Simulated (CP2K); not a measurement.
# PBE/DZVP-MOLOPT-SR-GTH (core potential) run of C3H5Ga (SMILES C#[C][GaH][CH3])

What is the energy change on altering one bond length of C3H5Ga at PBE/DZVP-MOLOPT-SR-GTH (core potential)? 

Program for the calculation: CP2K 2026.2.

1 further run of the same task is left out (set aside as unsound or not needed).

## (1) The structure to begin with

C3H5Ga has 9 atoms, charge 0, and is taken as a singlet. As SMILES, `C#[C][GaH][CH3]`. Geometry: relaxed at PBE0-D4/def2-TZVP.

Bond lengths: C1–C2 1.210 Å, C2–Ga3 1.925 Å, Ga3–C4 1.958 Å, C1–H5 1.066 Å, Ga3–H6 1.564 Å, C4–H7 1.093 Å, C4–H8 1.090 Å, C4–H9 1.094 Å. Some angles: C1–C2–Ga3 179.3°, C2–Ga3–C4 117.4°, C2–C1–H5 179.8°, C2–Ga3–H6 117.1°, C4–Ga3–H6 125.5°, Ga3–C4–H7 109.9°, Ga3–C4–H8 112.6°, Ga3–C4–H9 109.4°, H7–C4–H8 109.1°, H7–C4–H9 106.9°.

## (2) The energy at PBE/DZVP-MOLOPT-SR-GTH (core potential)

The input, molecule.xyz:

```xyz
9

C      1.498700     0.816800    -2.138700
C      0.950000     0.745200    -1.062800
Ga     0.068800     0.611200     0.643700
C     -1.036100    -0.972500     0.966400
H      1.983700     0.883100    -3.086100
H      0.292600     1.783100     1.655500
H     -0.451400    -1.877200     0.782100
H     -1.435200    -1.006300     1.980000
H     -1.871000    -0.983500     0.260000
```

The input, job.inp:

```
&GLOBAL
  PROJECT job
  RUN_TYPE ENERGY
  PRINT_LEVEL MEDIUM
&END GLOBAL
&FORCE_EVAL
  METHOD QS
  &DFT
    BASIS_SET_FILE_NAME BASIS_MOLOPT
    POTENTIAL_FILE_NAME GTH_POTENTIALS
    &QS
      METHOD GPW
      EPS_DEFAULT 1.0E-10
    &END QS
    &MGRID
      CUTOFF 400
      REL_CUTOFF 50
      NGRIDS 4
    &END MGRID
    &POISSON
      PERIODIC NONE
      POISSON_SOLVER MULTIPOLE
    &END POISSON
    &SCF
      SCF_GUESS ATOMIC
      EPS_SCF 1.0E-06
      MAX_SCF 150
      ADDED_MOS 5
      &DIAGONALIZATION
        ALGORITHM STANDARD
      &END DIAGONALIZATION
      &MIXING
        METHOD BROYDEN_MIXING
        ALPHA 0.3
        NBUFFER 8
      &END MIXING
    &END SCF
    &XC
      &XC_FUNCTIONAL PBE
      &END XC_FUNCTIONAL
    &END XC
    &PRINT
      &MOMENTS
        PERIODIC F
        REFERENCE COM
        MAX_MOMENT 1
      &END MOMENTS
      &MO ON
        ENERGIES T
        OCCUPATION_NUMBERS T
        NDIGITS 6
        &EACH
          QS_SCF 0
        &END EACH
        ADD_LAST NUMERIC
      &END MO
      &HIRSHFELD OFF
      &END HIRSHFELD
    &END PRINT
  &END DFT
  &SUBSYS
    &CELL
      ABC 10.9 10.7 12.1
      PERIODIC NONE
    &END CELL
    &TOPOLOGY
      COORD_FILE_NAME molecule.xyz
      COORD_FILE_FORMAT XYZ
      &CENTER_COORDINATES
      &END CENTER_COORDINATES
    &END TOPOLOGY
    &KIND C
      BASIS_SET DZVP-MOLOPT-SR-GTH-q4
      POTENTIAL GTH-PBE-q4
    &END KIND
    &KIND Ga
      BASIS_SET DZVP-MOLOPT-SR-GTH-q13
      POTENTIAL GTH-PBE-q13
    &END KIND
    &KIND H
      BASIS_SET DZVP-MOLOPT-SR-GTH-q1
      POTENTIAL GTH-PBE-q1
    &END KIND
  &END SUBSYS
&END FORCE_EVAL
```

Launch:

```bash
$ OMP_NUM_THREADS=1 cp2k.psmp job.inp > job.out
```

Log, shortened:

```text
CP2K| version string:                                       CP2K version 2026.2
[...]
 GLOBAL| Method name                                                        CP2K
[...]
 GLOBAL| Run type                                                         ENERGY
[...]
 DFT| Spin restricted Kohn-Sham (RKS) calculation                            RKS
 DFT| Multiplicity                                                             1
[...]
 DFT| Charge                                                                   0
[...]
 FUNCTIONAL| PBE:
 QS| Method:                                                                 GPW
[...]
 QS| Density cutoff [a.u.]:                                                200.0
[...]
 QS| Relative density cutoff [a.u.]:                                        25.0
[...]
                             - Atoms:                                          9
[...]
                             - Spherical basis functions:                     89
[...]
 Number of electrons:                                                         30
[...]
     1 NoMix/Diag. 0.30E+00    1.5     1.09065731       -93.4743088007 -9.35E+01
[...]
    21 Broy./Diag. 0.30E+00    2.0     0.00000064       -94.4952699752  1.67E-06
  *** SCF run converged in    21 steps ***
[...]
  Overlap energy of the core charge distribution:               0.00001409100336
  Self energy of the core charge distribution:               -144.35131155379651
  Core Hamiltonian energy:                                     44.03983064723462
  Hartree energy:                                              22.89558427461100
  Exchange-correlation energy:                                -17.07938743421476
  Total energy:                                               -94.49526997516230
[...]
                     Mulliken Population Analysis
 #  Atom  Element  Kind  Atomic population                           Net charge
       1     C        1          3.956257                              0.043743
       2     C        1          4.033009                             -0.033009
       3     Ga       2         12.997622                              0.002378
       4     C        1          4.357818                             -0.357818
       5     H        3          0.967380                              0.032620
       6     H        3          0.906224                              0.093776
       7     H        3          0.926346                              0.073654
       8     H        3          0.928542                              0.071458
       9     H        3          0.926803                              0.073197
 # Total charge                             30.000000                  0.000000
[...]
  Dipole moment [Debye]
    X= -0.3546083E+00 Y= -0.5377411E+00 Z=  0.3163841E-01  Total=      0.6449136
 ENERGY| Total FORCE_EVAL ( QS ) energy [hartree]            -94.495269975162302
[...]
```

Run time: 42 s. Hardware: 1 thread of Arm Neoverse V2, shared host; peak memory 1.9 GiB.

## (3) The distorted shape at the same level

The input, molecule.inp:

```
&FORCE_EVAL
 METHOD Quickstep
 &DFT
  BASIS_SET_FILE_NAME BASIS_MOLOPT
  POTENTIAL_FILE_NAME GTH_POTENTIALS
  CHARGE 0
  MULTIPLICITY 1
  &QS
   METHOD GPW
   EPS_DEFAULT 1.0E-10
  &END QS
  &MGRID
   CUTOFF 400
   REL_CUTOFF 50
   NGRIDS 4
  &END MGRID
  &POISSON
   PERIODIC NONE
   POISSON_SOLVER MULTIPOLE
  &END POISSON
  &SCF
   SCF_GUESS ATOMIC
   EPS_SCF 1.0E-06
   MAX_SCF 80
   ADDED_MOS 3
   &DIAGONALIZATION
    ALGORITHM STANDARD
   &END DIAGONALIZATION
   &MIXING
    METHOD BROYDEN_MIXING
    ALPHA 0.3
    NBUFFER 8
   &END MIXING
  &END SCF
  &XC
   &XC_FUNCTIONAL PBE
   &END XC_FUNCTIONAL
  &END XC
  &PRINT
   &MOMENTS
    PERIODIC F
    REFERENCE COM
    MAX_MOMENT 1
   &END MOMENTS
   &MO ON
    ENERGIES T
    OCCUPATION_NUMBERS T
    NDIGITS 6
    &EACH
     QS_SCF 0
    &END EACH
    ADD_LAST NUMERIC
   &END MO
   &HIRSHFELD OFF
   &END HIRSHFELD
  &END PRINT
 &END DFT
 &SUBSYS
  &CELL
   ABC [angstrom] 10.9 11.7 12.1
   PERIODIC NONE
  &END CELL
  &COORD
   C      0.797045     1.902464    -1.917535
   C      0.248345     1.830864    -0.841635
   Ga    -0.632855     1.696864     0.864865
   C     -1.737755     0.113164     1.187565
   H      1.282045     1.968764    -2.864935
   H     -0.409055     2.868764     1.876665
   H     -0.451400    -1.877200     0.782100
   H     -2.136855     0.079364     2.201165
   H     -2.572655     0.102164     0.481165
  &END COORD
  &TOPOLOGY
   &CENTER_COORDINATES
   &END CENTER_COORDINATES
  &END TOPOLOGY
  &KIND C
   BASIS_SET DZVP-MOLOPT-SR-GTH-q4
   POTENTIAL GTH-PBE-q4
  &END KIND
  &KIND Ga
   BASIS_SET DZVP-MOLOPT-SR-GTH-q13
   POTENTIAL GTH-PBE-q13
  &END KIND
  &KIND H
   BASIS_SET DZVP-MOLOPT-SR-GTH-q1
   POTENTIAL GTH-PBE-q1
  &END KIND
 &END SUBSYS
&END FORCE_EVAL

&GLOBAL
 PROJECT_NAME molecule
 RUN_TYPE ENERGY
 PRINT_LEVEL MEDIUM
&END GLOBAL
```

Launch:

```bash
$ OMP_NUM_THREADS=1 cp2k.psmp molecule.inp > molecule.out
```

Log, shortened:

```text
CP2K| version string:                                       CP2K version 2026.2
[...]
 GLOBAL| Method name                                                        CP2K
[...]
 GLOBAL| Run type                                                         ENERGY
[...]
 DFT| Spin restricted Kohn-Sham (RKS) calculation                            RKS
 DFT| Multiplicity                                                             1
[...]
 DFT| Charge                                                                   0
[...]
 FUNCTIONAL| PBE:
 QS| Method:                                                                 GPW
[...]
 QS| Density cutoff [a.u.]:                                                200.0
[...]
 QS| Relative density cutoff [a.u.]:                                        25.0
[...]
                             - Atoms:                                          9
[...]
                             - Spherical basis functions:                     89
[...]
 Number of electrons:                                                         30
[...]
     1 NoMix/Diag. 0.30E+00    1.6     1.08807441       -93.3502587200 -9.34E+01
[...]
    20 Broy./Diag. 0.30E+00    2.0     0.00000077       -94.3044644261  1.05E-05
  *** SCF run converged in    20 steps ***
[...]
  Overlap energy of the core charge distribution:               0.00001380116434
  Self energy of the core charge distribution:               -144.35131155379651
  Core Hamiltonian energy:                                     43.81525169287610
  Hartree energy:                                              23.15751581806446
  Exchange-correlation energy:                                -16.92593418439646
  Total energy:                                               -94.30446442608806
[...]
  Dipole moment [Debye]
    X= -0.2728983E+00 Y= -0.1101954E+01 Z=  0.8486064E-01  Total=      1.1384100
 ENERGY| Total FORCE_EVAL ( QS ) energy [hartree]            -94.304464426088060
[...]
```

It took 43 s on 1 thread of Arm Neoverse V2, shared host; peak memory 2 GiB.

## (4) Summary of results

Level: PBE/DZVP-MOLOPT-SR-GTH (core potential).

```
                                                         quantity         value
                                        first shape: total energy  -94.49527 Eh
                                       first shape: dipole moment        0.64 D
                                         first shape: HOMO energy      -6.37 eV
                                         first shape: LUMO energy      -2.26 eV
                                       first shape: HOMO–LUMO gap       4.11 eV
                                    distorted shape: total energy  -94.30446 Eh
                                   distorted shape: dipole moment        1.14 D
                                     distorted shape: HOMO energy      -5.92 eV
                                     distorted shape: LUMO energy      -3.52 eV
                                   distorted shape: HOMO–LUMO gap       2.40 eV
energy change with the C4–H7 bond stretched from 1.093 to 2.404 Å      5.192 eV
```

**Reading.** One bond (distorted shape) is far stretched, which a spin-restricted single reference describes badly; a broken-symmetry solution may lie lower. With the C4–H7 bond stretched from 1.093 to 2.404 Å the energy rises by 5.19 eV (501 kJ/mol). The first shape isn't relaxed at this level, so the change isn't measured from a minimum. A restricted reference can't describe the breaking bond well at this length.
